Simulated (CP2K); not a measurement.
**AlHCl2O (SMILES [OH][Al]([Cl])[Cl]) at AM1**

Aim: the vertical electron affinity of AlHCl2O at AM1, from 2 runs. 

Program for the calculation: CP2K 2026.2.

4 further runs of the same task are left out: 2 that didn't finish, 2 set aside as unsound or not needed.

## Step 1: The molecule

AlHCl2O: 5 atoms, total charge 0, spin state singlet. SMILES: `[OH][Al]([Cl])[Cl]`. Geometry: a GFN2-xTB relaxation, a rough one for these elements and not checked as a minimum.

Bond lengths: O1–Al2 1.640 Å, Al2–Cl3 2.029 Å, Al2–Cl4 2.030 Å, O1–H5 0.944 Å. Angles: O1–Al2–Cl3 118.6°, O1–Al2–Cl4 118.7°, Cl3–Al2–Cl4 122.6°, Al2–O1–H5 179.2°.

## Step 2: Energy and forces at AM1

Contents of qs.inp:

```
&GLOBAL
  PROJECT qs
  RUN_TYPE ENERGY_FORCE
  PRINT_LEVEL MEDIUM
&END

&FORCE_EVAL
  METHOD QS
  &DFT
    &QS
      METHOD AM1
      EPS_DEFAULT 1.0E-10
      &SE
        &COULOMB
          CUTOFF [angstrom] 50
          RC_RANGE [angstrom] 0
        &END
        &EXCHANGE
          CUTOFF [angstrom] 50
          RC_RANGE [angstrom] 0
        &END
      &END
    &END
    &POISSON
      PERIODIC NONE
      POISSON_SOLVER ANALYTIC
    &END
    &SCF
      SCF_GUESS ATOMIC
      EPS_SCF 1.0E-07
      MAX_SCF 40
      &OT
        MINIMIZER DIIS
        PRECONDITIONER FULL_ALL
      &END
      &OUTER_SCF
        EPS_SCF 1.0E-07
        MAX_SCF 5
      &END
    &END
    &PRINT
      &MOMENTS
        PERIODIC F
        REFERENCE COM
        MAX_MOMENT 1
      &END
      &MO_CUBES
        NLUMO 1
        NHOMO -1
        WRITE_CUBE F
      &END
      &HIRSHFELD OFF
      &END
    &END
  &END
  &SUBSYS
    &CELL
      ABC 14.3 15.7 14.7
      PERIODIC NONE
    &END
    &COORD
      UNIT bohr
      O      0.1732690     2.2308784     0.0614728
      Al    -0.0608681    -0.8578034    -0.0198043
      Cl     1.9981586    -2.9228772     2.4704768
      Cl    -2.4049977    -2.4615950    -2.5985057
      H      0.2944382     4.0113972     0.0863416
    &END
    &TOPOLOGY
      &CENTER_COORDINATES
      &END
    &END
  &END
  &PRINT
    &FORCES ON
    &END
  &END
&END
```

Started as:

```sh
OMP_NUM_THREADS=1 cp2k.psmp qs.inp > qs.out
```

Log (excerpt; [...] marks lines left out):

```text
CP2K| version string:                                       CP2K version 2026.2
[...]
 GLOBAL| Method name                                                        CP2K
[...]
 GLOBAL| Run type                                                   ENERGY_FORCE
[...]
                             - Atoms:                                          5
[...]
                             - Spherical basis functions:                     17
[...]
 Number of electrons:                                                         24
[...]
     1 OT DIIS     0.15E+00    0.0     0.32017311       -39.1973560222 -3.92E+01
[...]
    31 OT DIIS     0.15E+00    0.0     0.00000009       -41.7141502062 -3.77E-13
  *** SCF run converged in    31 steps ***
  Core-core repulsion energy [eV]:                           1073.04708700816195
  Core Hamiltonian energy [eV]:                             -1903.44559129137770
  Two-electron integral energy [eV]:                         -609.40249845480616
  Electronic energy [eV]:                                   -2208.14684051878066
  Total energy [eV]:                                        -1135.09975351061871
  Atomic reference energy [eV]:                              1129.11696579731779
  Heat of formation [kcal/mol]:                              -137.96637316172436
[...]
 SE_DIPOLE| Moment [Debye]         -0.17118638      -2.29445761      -0.03704261
 SE_DIPOLE| Derivative [a.u.]       0.00000000       0.00000000       0.00000000
 *** WARNING in qs_scf_post_se.F:140 :: Printing of MO cube files not ***
 *** implemented for Semi-Empirical method.                           ***
 ENERGY| Total FORCE_EVAL ( QS ) energy [hartree]            -41.714150206187824
 FORCES| Atomic forces [hartree/bohr]
 FORCES|   Atom     x               y               z               |f|
 FORCES|      1  1.67754735E-03  1.52396790E-02  1.11350728E-03   1.53721137E-02
 FORCES|      2 -2.36782055E-03 -2.81723460E-02 -8.56256624E-04   2.82846395E-02
 FORCES|      3 -1.34887359E-02  1.48194380E-02 -1.64314262E-02   2.59143494E-02
 FORCES|      4  1.54476431E-02  1.16049412E-02  1.68919256E-02   2.56640115E-02
 FORCES|      5 -1.26863399E-03 -1.34917122E-02 -7.17750015E-04   1.35702209E-02
 FORCES| Sum    -4.85722573E-17  4.44089210E-16 -1.94289029E-16
 FORCES| Total atomic force                                       4.87157795E-16
[...]
```

Wall time 0.5 s (1 thread of Arm Neoverse V1, shared host).

## Step 3: The doublet anion at the same level

Contents of run.inp:

```
&GLOBAL
   PROJECT run
   RUN_TYPE ENERGY_FORCE
   PRINT_LEVEL MEDIUM
&END GLOBAL
&FORCE_EVAL
   METHOD QUICKSTEP
   &DFT
      CHARGE -1
      MULTIPLICITY 2
      UKS T
      ! Quickstep
      &QS
         METHOD AM1
         EPS_DEFAULT 1.0E-10
         &SE
            &COULOMB
               CUTOFF [angstrom] 50
               RC_RANGE [angstrom] 0
            &END COULOMB
            &EXCHANGE
               CUTOFF [angstrom] 50
               RC_RANGE [angstrom] 0
            &END EXCHANGE
         &END SE
      &END QS
      &POISSON
         PERIODIC NONE
         POISSON_SOLVER ANALYTIC
      &END POISSON
      &SCF
         SCF_GUESS ATOMIC
         EPS_SCF 1.0E-07
         MAX_SCF 150
         ADDED_MOS 2
         &DIAGONALIZATION
            ALGORITHM STANDARD
         &END DIAGONALIZATION
         &MIXING
            METHOD DIRECT_P_MIXING
            ALPHA 0.4
         &END MIXING
      &END SCF
      ! extra output
      &PRINT
         &MOMENTS
            PERIODIC F
            REFERENCE COM
            MAX_MOMENT 1
         &END MOMENTS
         &MO ON
            ENERGIES T
            OCCUPATION_NUMBERS T
            NDIGITS 6
            &EACH
               QS_SCF 0
            &END EACH
            ADD_LAST NUMERIC
         &END MO
         &HIRSHFELD OFF
         &END HIRSHFELD
      &END PRINT
   &END DFT
   &SUBSYS
      &CELL
         ABC 14.3 15.7 14.7
         PERIODIC NONE
      &END CELL
      &COORD
         UNIT bohr
         O      0.1732690     2.2308784     0.0614728
         Al    -0.0608681    -0.8578034    -0.0198043
         Cl     1.9981586    -2.9228772     2.4704768
         Cl    -2.4049977    -2.4615950    -2.5985057
         H      0.2944382     4.0113972     0.0863416
      &END COORD
      &TOPOLOGY
         &CENTER_COORDINATES
         &END CENTER_COORDINATES
      &END TOPOLOGY
   &END SUBSYS
   &PRINT
      &FORCES ON
      &END FORCES
   &END PRINT
&END FORCE_EVAL
```

Started as:

```sh
OMP_NUM_THREADS=1 cp2k.psmp -i run.inp > run.out 2>&1
```

Log (excerpt; [...] marks lines left out):

```text
CP2K| version string:                                       CP2K version 2026.2
[...]
 GLOBAL| Method name                                                        CP2K
[...]
 GLOBAL| Run type                                                   ENERGY_FORCE
[...]
                             - Atoms:                                          5
[...]
                             - Spherical basis functions:                     17
[...]
 Number of electrons:                                                         13
[...]
     1 P_Mix/Diag. 0.40E+00    0.0     0.54523904       -38.8159331561 -3.88E+01
[...]
    37 DIIS/Diag.  0.65E-07    0.0     0.00000009       -41.7516301232 -3.55E-14
  *** SCF run converged in    37 steps ***
  Core-core repulsion energy [eV]:                           1073.04708700816195
  Core Hamiltonian energy [eV]:                             -1943.10003999037826
  Two-electron integral energy [eV]:                         -532.13336187357197
  Electronic energy [eV]:                                   -2209.16672092716408
  Total energy [eV]:                                        -1136.11963391900213
  Atomic reference energy [eV]:                              1129.11696579731779
  Heat of formation [kcal/mol]:                              -161.48537596547200
[...]
 SE_DIPOLE| Moment [Debye]         -0.09011047      -1.52454053      -0.02199533
 SE_DIPOLE| Derivative [a.u.]       0.00000000       0.00000000       0.00000000
 ENERGY| Total FORCE_EVAL ( QS ) energy [hartree]            -41.751630123187098
 FORCES| Atomic forces [hartree/bohr]
 FORCES|   Atom     x               y               z               |f|
 FORCES|      1  3.88376232E-03  4.50777895E-02  1.80250377E-03   4.52806773E-02
 FORCES|      2 -2.47339391E-03 -3.36169400E-02 -1.10073887E-03   3.37257758E-02
 FORCES|      3  1.98495929E-03  1.07159530E-04  2.35918531E-03   3.08501246E-03
 FORCES|      4 -2.18912261E-03  4.18819945E-04 -2.43893312E-03   3.30394654E-03
 FORCES|      5 -1.20620509E-03 -1.19868290E-02 -6.22017085E-04   1.20634118E-02
 FORCES| Sum     1.66533454E-16 -3.33066907E-16  4.19803081E-16
 FORCES| Total atomic force                                       5.61160924E-16
[...]
```

Run time: 0.34 s. Hardware: 1 thread of Arm Neoverse V1, shared host.

## Step 4: Results

Level: AM1.

| quantity | value |
| --- | --- |
| singlet AlHCl2O: total energy | -41.71415 Eh |
| singlet AlHCl2O: dipole moment | 2.30 D |
| singlet AlHCl2O: heat of formation at this unrelaxed shape | -138.0 kcal/mol |
| singlet AlHCl2O: largest force on an atom | 1.454 eV/Å |
| doublet anion: total energy | -41.75163 Eh |
| doublet anion: HOMO energy (highest over α and β) | -1.15 eV |
| doublet anion: LUMO energy (lowest over α and β) | 5.58 eV |
| doublet anion: heat of formation at this unrelaxed shape | -161.5 kcal/mol |
| doublet anion: largest force on an atom | 2.328 eV/Å |
| vertical electron affinity (to the doublet anion) | 1.020 eV |

In words: At fixed nuclei the extra electron is bound by 1.02 eV (98 kJ/mol). The largest force (singlet AlHCl2O) is 1.45 eV/Å: the shape isn't a stationary point for this species at this level. A minimal valence basis can't be trusted even for the sign of an electron affinity.
